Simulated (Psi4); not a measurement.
# GaHCl2O (SMILES [OH][Ga]([Cl])[Cl]): HF/def2-SVP

What is the energy change on altering one bond length of GaHCl2O at HF/def2-SVP? 

The calculation is run with Psi4 1.11.

**1. The structure to begin with**

GaHCl2O: 5 atoms, total charge 0, spin state singlet. SMILES: `[OH][Ga]([Cl])[Cl]`. The shape is that of a PBE0-D4/def2-TZVP optimisation.

Bond lengths: O1–Ga2 1.765 Å, Ga2–Cl3 2.109 Å, Ga2–Cl4 2.123 Å, O1–H5 0.961 Å. Angles: O1–Ga2–Cl3 118.8°, O1–Ga2–Cl4 120.6°, Cl3–Ga2–Cl4 120.6°, Ga2–O1–H5 112.9°.

**2. Energy and gradient at HF/def2-SVP**

The input, input.in:

```
memory 2200 mb

molecule mol {
  0 1
  O
  Ga 1 1.764541
  Cl 2 2.10925 1 118.78964
  Cl 2 2.123422 1 120.6351 3 179.99113
  H 1 0.96102 2 112.91861 3 179.95048
  units angstrom
  symmetry c1
  no_reorient
  no_com
}

set basis def2-SVP
set reference rhf
set puream true
set e_convergence 1e-09
set d_convergence 1e-08
set scf_type pk

energy_value, wavefunction = gradient('scf', return_wfn=True)
oeprop(wavefunction, 'LOWDIN_CHARGES', 'MULLIKEN_CHARGES', 'MAYER_INDICES', title='SCF')
```

Started as:

```bash
psi4 input.in input.out -n 1
```

input.out (excerpt; [...] marks lines left out):

```text
[...]
  Running in c1 symmetry.
[...]
  Nuclear repulsion =  438.684297037334090
[...]
  Multiplicity = 1
[...]
  Nalpha       = 37
  Nbeta        = 37
[...]
    Number of basis functions: 87
[...]
   @RHF iter   1: -2915.92180747421389   -3.15052e+00   2.57741e-02 DIIS/ADIIS
[...]
   @RHF iter  12: -2917.24799749787053   -8.64020e-12   5.81100e-09 DIIS
[...]
    Orbital Energies [Eh]
    ---------------------
    Doubly Occupied:
       1A   -378.857720     2A   -104.799949     3A   -104.796438
       4A    -48.224919     5A    -42.567874     6A    -42.564537
       7A    -42.563372     8A    -20.565015     9A    -10.563032
      10A    -10.559707    11A     -8.037474    12A     -8.035154
      13A     -8.034999    14A     -8.034193    15A     -8.031794
      16A     -8.031595    17A     -6.471650    18A     -4.570804
      19A     -4.567157    20A     -4.564648    21A     -1.339463
      22A     -1.285982    23A     -1.283728    24A     -1.280324
      25A     -1.278980    26A     -1.245048    27A     -1.090089
      28A     -1.075450    29A     -0.689879    30A     -0.600557
      31A     -0.540382    32A     -0.524411    33A     -0.510736
      34A     -0.483493    35A     -0.476382    36A     -0.471242
[...]
  @RHF Final Energy: -2917.24799749787053
   => Energetics <=
    Nuclear Repulsion Energy =            438.6842970373340904
    One-Electron Energy =               -4933.6995647162448222
    Two-Electron Energy =                1577.7672701810411127
    Total Energy =                      -2917.2479974978700739
[...]
 Multipole Moments:
 ------------------------------------------------------------------------------------
     Multipole            Electronic (a.u.)      Nuclear  (a.u.)        Total (a.u.)
 ------------------------------------------------------------------------------------
 L = 1.  Multiply by 2.5417464519 to convert [e a0] to [Debye]
 Dipole X            :         -0.0001508           -0.0005412           -0.0006920
 Dipole Y            :         -0.2839191            0.8561930            0.5722738
 Dipole Z            :          1.5906184           -1.8845104           -0.2938920
 Magnitude           :                                                    0.6433276
[...]
  -Total Gradient:
     Atom            X                  Y                   Z
    ------   -----------------  -----------------  -----------------
       1        0.000027325060    -0.020905585165    -0.001358944396
       2       -0.000009673705     0.002359264050     0.009119421508
       3        0.000000577015     0.005960927528    -0.003718883678
       4        0.000002939560    -0.004585094858    -0.002164050979
       5       -0.000021167930     0.017170488476    -0.001877542451
[...]
  Mulliken Charges: (a.u.)
   Center  Symbol    Alpha    Beta     Spin     Total
       1     O     4.29953  4.29953  0.00000 -0.59907
       2    GA    14.98366 14.98366  0.00000  1.03269
       3    CL     8.65868  8.65868  0.00000 -0.31735
       4    CL     8.66718  8.66718  0.00000 -0.33436
       5     H     0.39095  0.39095  0.00000  0.21809
   Total alpha = 37.00000, Total beta = 37.00000, Total charge =  0.00000
  Lowdin Charges: (a.u.)
   Center  Symbol    Alpha    Beta     Spin     Total
       1     O     4.12743  4.12743  0.00000 -0.25485
[...]
```

Wall time 15 s (1 thread of Intel Xeon Platinum 8259CL at 2.50GHz (Skylake/Cascade Lake), shared host); peak memory 0.31 GiB.

**3. The distorted shape at the same level**

The input, input.json:

```json
{
 "schema_name": "qcschema_input",
 "schema_version": 1,
 "molecule": {
  "schema_name": "qcschema_molecule",
  "schema_version": 2,
  "symbols": ["O", "Ga", "Cl", "Cl", "H"],
  "geometry": [1.11367041, 2.10367147, 0.92943345, 0.85666765, -1.2016485, 0.57208624, 3.4673243, -3.54566478, 2.46351312, -2.0278103, -2.79241995, -1.71939566, -0.78461429, 3.47218278, -0.46487263],
  "molecular_charge": 0,
  "molecular_multiplicity": 1,
  "fix_symmetry": "c1",
  "fix_com": true,
  "fix_orientation": true
 },
 "driver": "gradient",
 "model": {
  "method": "scf",
  "basis": "def2-SVP"
 },
 "keywords": {
  "puream": true,
  "e_convergence": 1e-09,
  "d_convergence": 1e-08,
  "scf_type": "pk",
  "scf_properties": ["MULLIKEN_CHARGES", "MAYER_INDICES", "WIBERG_LOWDIN_INDICES"]
 }
}
```

Started as:

```bash
psi4 --qcschema input.json -n 1 --memory 2200MB
```

stdout (excerpt; [...] marks lines left out):

```text
[...]
  Running in c1 symmetry.
[...]
  Nuclear repulsion =  435.981341071432780
[...]
  Multiplicity = 1
[...]
  Nalpha       = 37
  Nbeta        = 37
[...]
    Number of basis functions: 87
[...]
   @RHF iter   1: -2915.76050540610595   -3.30367e+00   2.58935e-02 DIIS/ADIIS
[...]
   @RHF iter  14: -2917.14052982818430    4.54747e-13   2.73111e-09 DIIS
[...]
  @RHF Final Energy: -2917.14052982818430
   => Energetics <=
    Nuclear Repulsion Energy =            435.9813410714327802
    One-Electron Energy =               -4928.6544885115590660
    Two-Electron Energy =                1575.5326176119415322
    Total Energy =                      -2917.1405298281842988
[...]
 Multipole Moments:
 ------------------------------------------------------------------------------------
     Multipole            Electronic (a.u.)      Nuclear  (a.u.)        Total (a.u.)
 ------------------------------------------------------------------------------------
 L = 1.  Multiply by 2.5417464519 to convert [e a0] to [Debye]
 Dipole X            :        -59.6897620           59.1531841           -0.5365779
 Dipole Y            :        125.1826825         -124.6969894            0.4856931
 Dipole Z            :        -37.7448965           37.3552652           -0.3896312
 Magnitude           :                                                    0.8219648
[...]
  Mulliken Charges: (a.u.)
   Center  Symbol    Alpha    Beta     Spin     Total
       1     O     4.34778  4.34778  0.00000 -0.69557
       2    GA    14.97673 14.97673  0.00000  1.04654
       3    CL     8.65917  8.65917  0.00000 -0.31834
       4    CL     8.67136  8.67136  0.00000 -0.34271
       5     H     0.34496  0.34496  0.00000  0.31008
   Total alpha = 37.00000, Total beta = 37.00000, Total charge =  0.00000
  Mayer Bond Indices:
[...]
  -Total Gradient:
     Atom            X                  Y                   Z
    ------   -----------------  -----------------  -----------------
       1        0.095103369199    -0.070067433675     0.069790871640
       2        0.002478326848    -0.010593073760     0.001384597226
       3       -0.004961665486     0.004747941111    -0.003579756384
       4        0.004259462148     0.002727438675     0.003406293325
       5       -0.096879492731     0.073185127552    -0.071002005802
[...]
```

The result, in JSON:

```text
{
 "driver": "gradient",
 "model": {
  "method": "scf",
  "basis": "def2-SVP"
 },
 "success": true,
 "return_result": [0.09510336919890278, -0.07006743367519586, 0.06979087163991712, 0.00247832684849162, -0.01059307375962391, 0.0013845972260645642, -0.004961665485820693, 0.00474794111124241, -0.003579756383717825, 0.004259462147694543, 0.0027274386750004292, 0.0034062933247481775, -0.09687949273125518, 0.07318512755212464, -0.07100200580217864],
 "properties": {
  "calcinfo_nbasis": 87,
  "calcinfo_nmo": 87,
  "calcinfo_nalpha": 37,
  "calcinfo_nbeta": 37,
  "calcinfo_natom": 5,
  "nuclear_repulsion_energy": 435.9813410714328,
  "return_energy": -2917.1405298281843,
  "return_gradient": [0.09510336919890278, -0.07006743367519586, 0.06979087163991712, 0.00247832684849162, -0.01059307375962391, 0.0013845972260645642, -0.004961665485820693, 0.00474794111124241, -0.003579756383717825, 0.004259462147694543, 0.0027274386750004292, 0.0034062933247481775, -0.09687949273125518, 0.07318512755212464, -0.07100200580217864],
  "scf_one_electron_energy": -4928.654488511559,
  "scf_two_electron_energy": 1575.5326176119415,
  "scf_dipole_moment": [-0.5365778536146308, 0.48569310604628413, -0.3896312243482072],
  "scf_total_energy": -2917.1405298281843,
  "scf_total_gradient": [0.09510336919890278, -0.07006743367519586, 0.06979087163991712, 0.00247832684849162, -0.01059307375962391, 0.0013845972260645642, -0.004961665485820693, 0.00474794111124241, -0.003579756383717825, 0.004259462147694543, 0.0027274386750004292, 0.0034062933247481775, -0.09687949273125518, 0.07318512755212464, -0.07100200580217864],
  "scf_iterations": 14
 }
}
```

Wall time 13 s (1 thread of Intel Xeon Platinum 8259CL at 2.50GHz (Skylake/Cascade Lake), shared host); peak memory 0.31 GiB.

**4. Summary of results**

At HF/def2-SVP:

```
                                                         quantity           value
                                        first shape: total energy  -2917.24800 Eh
                                       first shape: dipole moment          1.64 D
                                         first shape: HOMO energy       -12.64 eV
                                         first shape: LUMO energy         2.07 eV
                                       first shape: HOMO–LUMO gap        14.70 eV
                            first shape: largest force on an atom      1.077 eV/Å
                                    distorted shape: total energy  -2917.14053 Eh
                                   distorted shape: dipole moment          2.09 D
                                     distorted shape: HOMO energy       -12.56 eV
                                     distorted shape: LUMO energy         1.32 eV
                                   distorted shape: HOMO–LUMO gap        13.89 eV
                        distorted shape: largest force on an atom      7.233 eV/Å
energy change with the O1–H5 bond stretched from 0.961 to 1.442 Å        2.924 eV
```

With the O1–H5 bond stretched from 0.961 to 1.442 Å the energy rises by 2.92 eV (67 kcal/mol). The first shape isn't relaxed at this level, so the change isn't measured from a minimum. The largest force (first shape) is 1.08 eV/Å: the shape isn't a stationary point for this species at this level.
